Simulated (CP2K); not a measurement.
# GaHClOF (SMILES [OH][Ga]([F])[Cl]) at B3LYP/6-31G(d) (spherical functions)

Aim: the energy change on altering one bond length of GaHClOF at B3LYP/6-31G* (spherical functions), from 2 runs. 

Program for the calculation: CP2K 2026.2.

5 further runs of the same task are left out: 1 that didn't finish, 4 set aside as unsound or not needed. Runs told in other sessions of the task aren't counted.

**1. The system as given**

The species is GaHClOF (5 atoms), meant as a singlet with charge 0. SMILES: `[OH][Ga]([F])[Cl]`. The shape is that of a PBE0-D4/def2-TZVP optimisation. This is one conformer, not always the lowest.

Bond lengths: O1–Ga2 1.761 Å, Ga2–F3 1.733 Å, Ga2–Cl4 2.115 Å, O1–H5 0.961 Å. Angles: O1–Ga2–F3 117.4°, O1–Ga2–Cl4 124.1°, F3–Ga2–Cl4 118.5°, Ga2–O1–H5 113.2°.

**2. A single-point energy at B3LYP/6-31G(d) (spherical functions)**

The input, qs.inp:

```
&GLOBAL
  PROJECT_NAME qs
  RUN_TYPE ENERGY
  PRINT_LEVEL MEDIUM
&END GLOBAL

&FORCE_EVAL
  METHOD QS
  &DFT
    BASIS_SET_FILE_NAME ./6_31gs.basis
    POTENTIAL_FILE_NAME POTENTIAL
    CHARGE 0
    MULTIPLICITY 1
    ! Quickstep
    &QS
      METHOD GAPW
      EPS_DEFAULT 1.0E-10
    &END QS
    ! real-space grids
    &MGRID
      CUTOFF 280
      REL_CUTOFF 50
      NGRIDS 4
    &END MGRID
    ! isolated system
    &POISSON
      PERIODIC NONE
      POISSON_SOLVER WAVELET
    &END POISSON
    ! SCF settings
    &SCF
      SCF_GUESS ATOMIC
      EPS_SCF 1.0E-07
      MAX_SCF 100
      ADDED_MOS 10
      &DIAGONALIZATION
        ALGORITHM STANDARD
      &END DIAGONALIZATION
      &MIXING
        METHOD DIRECT_P_MIXING
        ALPHA 0.4
      &END MIXING
    &END SCF
    ! functional
    &XC
      &XC_FUNCTIONAL
        &HYB_GGA_XC_B3LYP
        &END HYB_GGA_XC_B3LYP
      &END XC_FUNCTIONAL
      ! exact exchange
      &HF
        FRACTION 0.2
        &SCREENING
          EPS_SCHWARZ 1.0E-10
          SCREEN_ON_INITIAL_P F
        &END SCREENING
        &INTERACTION_POTENTIAL
          POTENTIAL_TYPE COULOMB
        &END INTERACTION_POTENTIAL
        &MEMORY
          MAX_MEMORY 1050
        &END MEMORY
      &END HF
    &END XC
    &PRINT
      &MOMENTS
        PERIODIC F
        REFERENCE COM
        MAX_MOMENT 1
      &END MOMENTS
      &MO ON
        ENERGIES T
        OCCUPATION_NUMBERS T
        NDIGITS 6
        &EACH
          QS_SCF 0
        &END EACH
        ADD_LAST NUMERIC
      &END MO
      &LOWDIN ON
      &END LOWDIN
      &HIRSHFELD OFF
      &END HIRSHFELD
    &END PRINT
  &END DFT
  &SUBSYS
    &CELL
      ABC [angstrom] 13.6 13.6 13.6
      PERIODIC NONE
    &END CELL
    &COORD
      O      6.114150     5.232000     7.664400
      Ga     6.550250     6.638900     6.699800
      F      6.183750     6.588600     5.007200
      Cl     7.485850     8.368000     7.479300
      H      6.343550     5.323500     8.592800
    &END COORD
    &KIND O
      BASIS_SET 6-31Gs
      POTENTIAL ALL
      LEBEDEV_GRID 194
      RADIAL_GRID 100
    &END KIND
    &KIND Ga
      BASIS_SET 6-31Gs
      POTENTIAL ALL
      LEBEDEV_GRID 194
      RADIAL_GRID 100
    &END KIND
    &KIND F
      BASIS_SET 6-31Gs
      POTENTIAL ALL
      LEBEDEV_GRID 194
      RADIAL_GRID 100
    &END KIND
    &KIND Cl
      BASIS_SET 6-31Gs
      POTENTIAL ALL
      LEBEDEV_GRID 194
      RADIAL_GRID 100
    &END KIND
    &KIND H
      BASIS_SET 6-31Gs
      POTENTIAL ALL
      LEBEDEV_GRID 194
      RADIAL_GRID 100
    &END KIND
  &END SUBSYS
&END FORCE_EVAL
```

Launch:

```
OMP_NUM_THREADS=1 cp2k.psmp qs.inp > qs.out
```

The log of the run:

```text
CP2K| version string:                                       CP2K version 2026.2
[...]
 GLOBAL| Method name                                                        CP2K
[...]
 GLOBAL| Run type                                                         ENERGY
[...]
 DFT| Spin restricted Kohn-Sham (RKS) calculation                            RKS
 DFT| Multiplicity                                                             1
[...]
 DFT| Charge                                                                   0
[...]
 FUNCTIONAL| HYB_GGA_XC_B3LYP:
[...]
 QS| Method:                                                                GAPW
[...]
 QS| Density cutoff [a.u.]:                                                140.0
[...]
 QS| Relative density cutoff [a.u.]:                                        25.0
[...]
                             - Atoms:                                          5
[...]
                             - Spherical basis functions:                     80
[...]
 Number of electrons:                                                         66
[...]
     1 P_Mix/Diag. 0.40E+00   10.8     1.26123458     -2560.8455402449 -2.56E+03
[...]
    15 DIIS/Diag.  0.14E-06    4.0     0.00000006     -2560.5918731710 -9.09E-13
  *** SCF run converged in    15 steps ***
[...]
  Overlap energy of the core charge distribution:               0.00000029431557
  Self energy of the core charge distribution:               -930.97762433905552
  Core Hamiltonian energy:                                  -1763.01377815395563
  Hartree energy:                                             198.92405158420510
  Exchange-correlation energy:                                -19.00119872722279
  Hartree-Fock Exchange energy:                               -23.94692683037770
[...]
                     Mulliken Population Analysis
 #  Atom  Element  Kind  Atomic population                           Net charge
       1     O        1          8.681223                             -0.681223
       2     Ga       2         30.268329                              0.731671
       3     F        3          9.414091                             -0.414091
       4     Cl       4         17.075803                             -0.075803
       5     H        5          0.560555                              0.439445
 # Total charge                             66.000000                  0.000000
[...]
  Dipole moment [Debye]
    X=  0.3690392E+00 Y= -0.1656349E+00 Z=  0.2187386E+01  Total=      2.2244739
 ENERGY| Total FORCE_EVAL ( QS ) energy [hartree]          -2560.591873171003954
[...]
```

Wall time 65 s (1 thread of Intel Xeon 6975P-C (Granite Rapids), shared host); peak memory 1.2 GiB.

**3. The distorted shape, same level**

The input, job.inp:

```
&GLOBAL
  PROJECT job
  RUN_TYPE ENERGY
  PRINT_LEVEL MEDIUM
&END

&FORCE_EVAL
  METHOD QS
  &DFT
    BASIS_SET_FILE_NAME ./6_31gs.basis
    POTENTIAL_FILE_NAME POTENTIAL
    &QS
      METHOD GAPW
      EPS_DEFAULT 1.0E-10
    &END
    # plane-wave cutoff in Ry
    &MGRID
      CUTOFF 280
      REL_CUTOFF 50
      NGRIDS 4
    &END
    # cluster boundary conditions
    &POISSON
      PERIODIC NONE
      POISSON_SOLVER WAVELET
    &END
    # self-consistent field
    &SCF
      SCF_GUESS ATOMIC
      EPS_SCF 1.0E-07
      MAX_SCF 100
      ADDED_MOS 5
      &DIAGONALIZATION
        ALGORITHM STANDARD
      &END
      &MIXING
        METHOD DIRECT_P_MIXING
        ALPHA 0.4
      &END
    &END
    &XC
      &XC_FUNCTIONAL
        &HYB_GGA_XC_B3LYP
        &END
      &END
      # exact exchange
      &HF
        FRACTION 0.2
        &SCREENING
          EPS_SCHWARZ 1.0E-10
        &END
        &MEMORY
          MAX_MEMORY 1050
        &END
      &END
    &END
    &PRINT
      &MOMENTS
        PERIODIC F
        REFERENCE COM
        MAX_MOMENT 1
      &END
      &MO ON
        ENERGIES T
        OCCUPATION_NUMBERS T
        NDIGITS 6
        &EACH
          QS_SCF 0
        &END
        ADD_LAST NUMERIC
      &END
      &LOWDIN ON
      &END
      &HIRSHFELD OFF
      &END
    &END
  &END
  &SUBSYS
    # vacuum box
    &CELL
      ABC 13.7 13.7 13.7
      PERIODIC NONE
    &END
    &COORD
      UNIT bohr
      O     -0.8424626    -2.3179872     0.8090541
      Ga    -0.0183530     0.3406685    -1.0137757
      F     -0.7109376     0.2456153    -4.2123261
      Cl     1.7496747     3.6081939     0.4592658
      H     -0.3439302    -2.1191389     2.8266523
    &END
    &TOPOLOGY
      &CENTER_COORDINATES
      &END
    &END
    &KIND O
      BASIS_SET 6-31Gs
      POTENTIAL ALL
      LEBEDEV_GRID 194
      RADIAL_GRID 100
    &END
    &KIND Ga
      BASIS_SET 6-31Gs
      POTENTIAL ALL
      LEBEDEV_GRID 194
      RADIAL_GRID 100
    &END
    &KIND F
      BASIS_SET 6-31Gs
      POTENTIAL ALL
      LEBEDEV_GRID 194
      RADIAL_GRID 100
    &END
    &KIND Cl
      BASIS_SET 6-31Gs
      POTENTIAL ALL
      LEBEDEV_GRID 194
      RADIAL_GRID 100
    &END
    &KIND H
      BASIS_SET 6-31Gs
      POTENTIAL ALL
      LEBEDEV_GRID 194
      RADIAL_GRID 100
    &END
  &END
&END
```

Launch:

```
OMP_NUM_THREADS=1 cp2k.psmp -i job.inp > job.out 2>&1
```

The log of the run:

```text
CP2K| version string:                                       CP2K version 2026.2
[...]
 GLOBAL| Method name                                                        CP2K
[...]
 GLOBAL| Run type                                                         ENERGY
[...]
 DFT| Spin restricted Kohn-Sham (RKS) calculation                            RKS
 DFT| Multiplicity                                                             1
[...]
 DFT| Charge                                                                   0
[...]
 FUNCTIONAL| HYB_GGA_XC_B3LYP:
[...]
 QS| Method:                                                                GAPW
[...]
 QS| Density cutoff [a.u.]:                                                140.0
[...]
 QS| Relative density cutoff [a.u.]:                                        25.0
[...]
                             - Atoms:                                          5
[...]
                             - Spherical basis functions:                     80
[...]
 Number of electrons:                                                         66
[...]
     1 P_Mix/Diag. 0.40E+00   11.1     1.24801381     -2560.7705860111 -2.56E+03
[...]
    16 DIIS/Diag.  0.12E-06    4.0     0.00000002     -2560.5797862571 -1.36E-12
  *** SCF run converged in    16 steps ***
[...]
  Overlap energy of the core charge distribution:               0.00000024280535
  Self energy of the core charge distribution:               -930.97762433905552
  Core Hamiltonian energy:                                  -1763.20253497036629
  Hartree energy:                                             199.07525159576815
  Exchange-correlation energy:                                -18.95836317709805
  Hartree-Fock Exchange energy:                               -23.93330352870314
[...]
                     Mulliken Population Analysis
 #  Atom  Element  Kind  Atomic population                           Net charge
       1     O        1          8.657215                             -0.657215
       2     Ga       2         30.263243                              0.736757
       3     F        3          9.414032                             -0.414032
       4     Cl       4         17.079266                             -0.079266
       5     H        5          0.586244                              0.413756
 # Total charge                             66.000000                 -0.000000
[...]
  Dipole moment [Debye]
    X=  0.3685606E+00 Y= -0.2239491E+00 Z=  0.2314451E+01  Total=      2.3542881
 ENERGY| Total FORCE_EVAL ( QS ) energy [hartree]          -2560.579786257113028
[...]
```

Wall time 74 s (1 thread of Intel Xeon 6975P-C (Granite Rapids), shared host); peak memory 1.2 GiB.

**4. Results**

At B3LYP/6-31G* (spherical functions):

| quantity | value |
| --- | --- |
| first shape: total energy | -2560.59187 Eh |
| first shape: dipole moment | 2.22 D |
| first shape: HOMO energy | -9.20 eV |
| first shape: LUMO energy | -2.04 eV |
| first shape: HOMO–LUMO gap | 7.15 eV |
| distorted shape: total energy | -2560.57979 Eh |
| distorted shape: dipole moment | 2.35 D |
| distorted shape: HOMO energy | -9.10 eV |
| distorted shape: LUMO energy | -2.10 eV |
| distorted shape: HOMO–LUMO gap | 7.01 eV |
| energy change with the O1–H5 bond stretched from 0.961 to 1.105 Å | 0.329 eV |

With the O1–H5 bond stretched from 0.961 to 1.105 Å the energy rises by 0.33 eV (31.7 kJ/mol). The first shape isn't relaxed at this level, so the change isn't measured from a minimum.
